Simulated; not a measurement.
# AlClH3NS (SMILES [NH2][Al]([SH])[Cl]): a chain of runs

We compute a series of 8 runs (wB97M-V/3-21G, U-wB97M-V/3-21G) of AlClH3NS. 

Program for the calculation: unnamed code.

## 1. The system as given

AlClH3NS has 7 atoms, charge 0, and is taken as a singlet. SMILES: `[NH2][Al]([SH])[Cl]`. Geometry: relaxed at PBE0-D4/def2-TZVP.

Bond lengths: N1–Al2 1.754 Å, Al2–S3 2.173 Å, Al2–Cl4 2.090 Å, N1–H5 1.006 Å, N1–H6 1.007 Å, S3–H7 1.345 Å. Angles: N1–Al2–S3 123.5°, N1–Al2–Cl4 119.0°, S3–Al2–Cl4 117.6°, Al2–N1–H5 125.8°, Al2–N1–H6 123.5°, Al2–S3–H7 92.8°, H5–N1–H6 110.7°.

## 2. A single-point energy at wB97M-V/3-21G (run 1)

The input, run.yaml:

```yaml
crystal:
  periodic: [false, false, false]
  atoms:
    - {symbol: "N", position_ang: [-0.598800, 1.046400, 0.138100]}
    - {symbol: Al, position_ang: [-0.190200, -0.603900, -0.292900]}
    - {symbol: S, position_ang: [1.742400, -1.506400, 0.120700]}
    - {symbol: Cl, position_ang: [-1.622200, -1.783300, -1.255600]}
    - {symbol: H, position_ang: [0.007900, 1.701500, 0.601700]}
    - {symbol: H, position_ang: [-1.494400, 1.464800, -0.053800]}
    - {symbol: H, position_ang: [2.216500, -0.387100, 0.696300]}
basis:
  gaussian: {orbitals: 3-21G.json}
output: {orbitals: {seedname: orbitals}}
hamiltonian: {xc: {name: wB97M-V}}
```

The basis set 3-21G is read from a file made from the Basis Set Exchange's data (not shown).

The run is started by

```bash
$ dft run run.yaml --threads 1 --pin off --max-ram 2610MiB --events-out events.jsonl --progress --plain --runs-dir runs
```

Standard output:

```text
Warning: RAYON_NUM_THREADS=1 ignored (pool sized by the plan → 1); use --threads N
Functional definition: wB97M-V
  name "wB97M-V"
  parameter omega = 0.3/bohr
  parameter cx = 0.15
  parameter cx01 = 1.007
  parameter cx10 = 0.259
  parameter css00 = 0.443
  parameter css04 = -1.437
  parameter css10 = -4.535
  parameter css20 = -3.390
  parameter css43 = 4.278
  parameter cos00 = 1.000
  parameter cos10 = 1.358
  parameter cos20 = 2.924
  parameter cos21 = -8.812
  parameter cos60 = -1.390
  parameter cos61 = 9.142
  parameter b = 6.0
  parameter c = 0.01
  gx(w, u) = 1 - cx + cx01*u + cx10*w
  gss(w, u) = css00 + css04*u^4 + css10*w + css20*w^2 + css43*w^4*u^3
  gos(w, u) = cos00 + cos10*w + (cos20 + cos21*u)*w^2 + (cos60 + cos61*u)*w^6
  exchange = spin_sum(e_x_unif_sr(omega)*gx(b97_w, b97_u_x)) + cx*exact_x_sr(omega) + exact_x_lr(omega)
  correlation = spin_sum(e_c_pw_mod_same_spin*gss(b97_w, b97_u_same))
      + integral(e_c_pw_mod_opposite_spin*gos(b97_w_opposite, b97_u_opposite)) + vv10(b, c)
611 factors; integrals over basis functions are off by at most 9.1e-4 eV
227 factors; integrals over basis functions are off by at most 3.5e-6 eV
mean field evaluation 1: about -31332.9978 eV, gradient 4.2e1 eV
mean field evaluation 2: about -31333.9716 eV, gradient 3.9e1 eV
mean field evaluation 4: about -31336.8838 eV, gradient 1.2e0 eV
mean field evaluation 8: about -31336.9167 eV, gradient 1.4e-2 eV
mean field -31336.91671178 eV, -1151.6104482328 hartree, gradient 2.4e-5 eV, S^2 0.000000; 0 other end points of the search recorded, 0 dependent functions left out
reference -31336.91675389 eV, -1151.6104497805 hartree; 28, 28 occupied and 26, 26 virtual orbitals, 611 factors
Total energy: -31336.91675389 eV, -1151.6104497805 hartree
```

Run time: 7.8 s. Hardware: 1 thread of AMD EPYC 7R43 (Zen 3), shared host; peak memory 0.2 GiB.

## 3. A single-point energy at U-wB97M-V/3-21G (fill excite 0 0, maximum overlap yes) (run 2)

The input, molecule.yaml:

```yaml
crystal:
  periodic: [false, false, false]
  atoms:
    - symbol: N
      position_ang: [-0.598800, 1.046400, 0.138100]
    - symbol: Al
      position_ang: [-0.190200, -0.603900, -0.292900]
    - symbol: S
      position_ang: [1.742400, -1.506400, 0.120700]
    - symbol: Cl
      position_ang: [-1.622200, -1.783300, -1.255600]
    - symbol: H
      position_ang: [0.007900, 1.701500, 0.601700]
    - symbol: H
      position_ang: [-1.494400, 1.464800, -0.053800]
    - symbol: H
      position_ang: [2.216500, -0.387100, 0.696300]
basis:
  gaussian: {orbitals: 3-21G.json, initial_orbitals: start.molden, maximum_overlap: true}
total_charge: 0
output: {orbitals: {seedname: orbitals}}
hamiltonian: {xc: {name: wB97M-V}}
magnetization: {spin_polarized: true, initial_magnetization: 0}
```

The basis set 3-21G is read from a file made from the Basis Set Exchange's data (not shown).

The run is started by

```bash
$ dft run molecule.yaml --threads 1 --pin off --max-ram 2610MiB --events-out events.jsonl --progress --plain --runs-dir runs
```

Standard output:

```text
Warning: RAYON_NUM_THREADS=1 ignored (pool sized by the plan → 1); use --threads N
[... 19 set-up lines as earlier in the session ...]
  gx(w, u) = 1 - cx + cx01*u + cx10*w
  gss(w, u) = css00 + css04*u^4 + css10*w + css20*w^2 + css43*w^4*u^3
  gos(w, u) = cos00 + cos10*w + (cos20 + cos21*u)*w^2 + (cos60 + cos61*u)*w^6
[... 2 set-up lines as earlier in the session ...]
      + integral(e_c_pw_mod_opposite_spin*gos(b97_w_opposite, b97_u_opposite)) + vv10(b, c)
these checks for a lower state are left out or cut short: stability, starts, cluster_reference, orbital_swaps, neighbouring_geometries, increment
611 factors; integrals over basis functions are off by at most 9.1e-4 eV
227 factors; integrals over basis functions are off by at most 3.5e-6 eV
mean field evaluation 1: about -31330.2212 eV, gradient 9.8e0 eV
mean field evaluation 2: about -31330.5965 eV, gradient 8.9e0 eV
mean field evaluation 4: about -31330.9384 eV, gradient 8.9e-1 eV
mean field evaluation 8: about -31331.0052 eV, gradient 5.1e-1 eV
mean field evaluation 16: about -31331.0193 eV, gradient 9.9e-2 eV
mean field evaluation 32: about -31331.0198 eV, gradient 1.8e-5 eV
mean field -31331.01976139 eV, -1151.3937393033 hartree, gradient 1.9e-6 eV, S^2 1.023642; 0 other end points of the search recorded, 0 dependent functions left out
reference -31331.01980212 eV, -1151.3937407999 hartree; 28, 28 occupied and 26, 26 virtual orbitals, 611 factors
Total energy: -31331.01980212 eV, -1151.3937407999 hartree
Checks for a lower state left out: stability, starts, cluster_reference, orbital_swaps, neighbouring_geometries, increment
```

Wall time 92 s (1 thread of AMD EPYC 7R43 (Zen 3), shared host); peak memory 0.29 GiB.

Runs 3 to 4 aren't shown in full; the table further down has their settings and results.

## 4. The doublet cation: a single-point energy at U-wB97M-V/3-21G (fill hole 1, maximum overlap yes) (run 5)

The input, input.yaml:

```yaml
crystal:
  periodic: [false, false, false]
  atoms:
    - {symbol: "N", position_ang: [-0.598800, 1.046400, 0.138100]}
    - {symbol: Al, position_ang: [-0.190200, -0.603900, -0.292900]}
    - {symbol: S, position_ang: [1.742400, -1.506400, 0.120700]}
    - {symbol: Cl, position_ang: [-1.622200, -1.783300, -1.255600]}
    - {symbol: H, position_ang: [0.007900, 1.701500, 0.601700]}
    - {symbol: H, position_ang: [-1.494400, 1.464800, -0.053800]}
    - {symbol: H, position_ang: [2.216500, -0.387100, 0.696300]}
basis:
  gaussian: {orbitals: 3-21G.json, initial_orbitals: start.molden, maximum_overlap: true}
total_charge: 1
hamiltonian: {xc: {name: wB97M-V}}
magnetization: {spin_polarized: true, initial_magnetization: 1}
```

The basis set 3-21G is read from a file made from the Basis Set Exchange's data (not shown).

The run is started by

```bash
$ dft run input.yaml --threads 1 --pin off --max-ram 2610MiB --events-out events.jsonl --progress --plain --runs-dir runs
```

Standard output:

```text
Warning: RAYON_NUM_THREADS=1 ignored (pool sized by the plan → 1); use --threads N
[... 19 set-up lines as earlier in the session ...]
  gx(w, u) = 1 - cx + cx01*u + cx10*w
  gss(w, u) = css00 + css04*u^4 + css10*w + css20*w^2 + css43*w^4*u^3
  gos(w, u) = cos00 + cos10*w + (cos20 + cos21*u)*w^2 + (cos60 + cos61*u)*w^6
[... 2 set-up lines as earlier in the session ...]
      + integral(e_c_pw_mod_opposite_spin*gos(b97_w_opposite, b97_u_opposite)) + vv10(b, c)
these checks for a lower state are left out or cut short: stability, starts, cluster_reference, orbital_swaps, neighbouring_geometries, increment
611 factors; integrals over basis functions are off by at most 9.1e-4 eV
227 factors; integrals over basis functions are off by at most 3.5e-6 eV
mean field evaluation 1: about -28850.9970 eV, gradient 8.8e1 eV
mean field evaluation 2: about -28864.4013 eV, gradient 2.0e1 eV
mean field evaluation 4: about -28867.0577 eV, gradient 2.0e0 eV
mean field evaluation 8: about -28867.1253 eV, gradient 2.2e-2 eV
mean field evaluation 16: about -28867.1253 eV, gradient 2.4e-5 eV
mean field -28867.12529073 eV, -1060.8472875942 hartree, gradient 6.6e-6 eV, S^2 0.750420; 0 other end points of the search recorded, 0 dependent functions left out
reference -28867.12533333 eV, -1060.8472891594 hartree; 28, 27 occupied and 26, 27 virtual orbitals, 611 factors
Total energy: -28867.12533333 eV, -1060.8472891594 hartree
Checks for a lower state left out: stability, starts, cluster_reference, orbital_swaps, neighbouring_geometries, increment
```

Run time: 86 s. Hardware: 1 thread of AMD EPYC 7R43 (Zen 3), shared host; peak memory 0.28 GiB.

Runs 6 to 7 aren't shown in full; the table further down has their settings and results.

## 5. The doublet cation: the energy at U-wB97M-V/3-21G (run 8)

The input, input.yaml:

```yaml
crystal:
  periodic: [false, false, false]
  atoms:
    - {symbol: N, position_ang: [-0.598800, 1.046400, 0.138100]}
    - {symbol: Al, position_ang: [-0.190200, -0.603900, -0.292900]}
    - {symbol: S, position_ang: [1.742400, -1.506400, 0.120700]}
    - {symbol: Cl, position_ang: [-1.622200, -1.783300, -1.255600]}
    - {symbol: H, position_ang: [0.007900, 1.701500, 0.601700]}
    - {symbol: H, position_ang: [-1.494400, 1.464800, -0.053800]}
    - {symbol: H, position_ang: [2.216500, -0.387100, 0.696300]}
basis:
  gaussian:
    orbitals: 3-21G.json
magnetization:
  spin_polarized: true
  initial_magnetization: 1
hamiltonian:
  xc: {name: wB97M-V}
total_charge: 1
```

The basis set 3-21G is read from a file made from the Basis Set Exchange's data (not shown).

The run is started by

```bash
$ dft run input.yaml --threads 1 --pin off --max-ram 2610MiB --events-out events.jsonl --progress --plain --runs-dir runs
```

Standard output:

```text
Warning: RAYON_NUM_THREADS=1 ignored (pool sized by the plan → 1); use --threads N
[... 19 set-up lines as earlier in the session ...]
  gx(w, u) = 1 - cx + cx01*u + cx10*w
  gss(w, u) = css00 + css04*u^4 + css10*w + css20*w^2 + css43*w^4*u^3
  gos(w, u) = cos00 + cos10*w + (cos20 + cos21*u)*w^2 + (cos60 + cos61*u)*w^6
[... 2 set-up lines as earlier in the session ...]
      + integral(e_c_pw_mod_opposite_spin*gos(b97_w_opposite, b97_u_opposite)) + vv10(b, c)
611 factors; integrals over basis functions are off by at most 9.1e-4 eV
227 factors; integrals over basis functions are off by at most 3.5e-6 eV
mean field evaluation 1: about -31318.6350 eV, gradient 4.3e1 eV
mean field evaluation 2: about -31309.1968 eV, gradient 5.8e1 eV
mean field evaluation 4: about -31326.6996 eV, gradient 2.2e0 eV
mean field evaluation 8: about -31326.8188 eV, gradient 9.1e-1 eV
mean field evaluation 16: about -31326.8893 eV, gradient 4.7e-3 eV
mean field evaluation 32: about -31326.3285 eV, gradient 5.0e0 eV
mean field -31326.88929607 eV, -1151.2419475024 hartree, gradient 3.9e-5 eV, S^2 0.775196; 4 other end points of the search recorded, 0 dependent functions left out
reference -31326.88933819 eV, -1151.2419490504 hartree; 28, 27 occupied and 26, 27 virtual orbitals, 611 factors
Total energy: -31326.88933819 eV, -1151.2419490504 hartree
```

Wall time 22 s (1 thread of AMD EPYC 7R43 (Zen 3), shared host); peak memory 0.33 GiB.

## 6. The series

```
run                                                   level  maximum overlap        fill       partner   energy (Eh)  wall time
  1                                           wB97M-V/3-21G                –           –          base  -1151.610450      7.8 s
  2  U-wB97M-V/3-21G (fill excite 0 0, maximum overlap yes)              yes  excite 0 0       excited  -1151.393741       92 s
  3                                         U-wB97M-V/3-21G                –           –       triplet  -1151.398093       31 s
  4  U-wB97M-V/3-21G (fill excite 1 2, maximum overlap yes)              yes  excite 1 2       excited  -1151.284259      2 min
  5      U-wB97M-V/3-21G (fill hole 1, maximum overlap yes)              yes      hole 1     core hole  -1060.847289       86 s
  6      U-wB97M-V/3-21G (fill hole 3, maximum overlap yes)              yes      hole 3     core hole  -1136.679022    1.7 min
  7     U-wB97M-V/3-21G (fill hole 25, maximum overlap yes)              yes     hole 25  valence hole  -1151.190756       17 s
  8                                         U-wB97M-V/3-21G                –           –        cation  -1151.241949       22 s
```

## 7. What came out

```
                                          quantity           value
               doublet cation, run 8: total energy  -1151.24195 Eh
                       doublet cation, run 8: ⟨S²⟩           0.775
vertical ionisation energy (to the doublet cation)       10.027 eV
  vertical energy of the triplet above the singlet        5.779 eV
```

**Reading.** The vertical ionisation energy comes to 10.03 eV (967 kJ/mol). The negative HOMO energy of the first species, 9.76 eV, lies 0.27 eV below that difference. At this shape the triplet lies 5.78 eV (558 kJ/mol) above the singlet. Spin contamination: run 2 ⟨S²⟩ = 1.02, run 4 ⟨S²⟩ = 1.01. All runs together took 8 min, the longest 2 min.
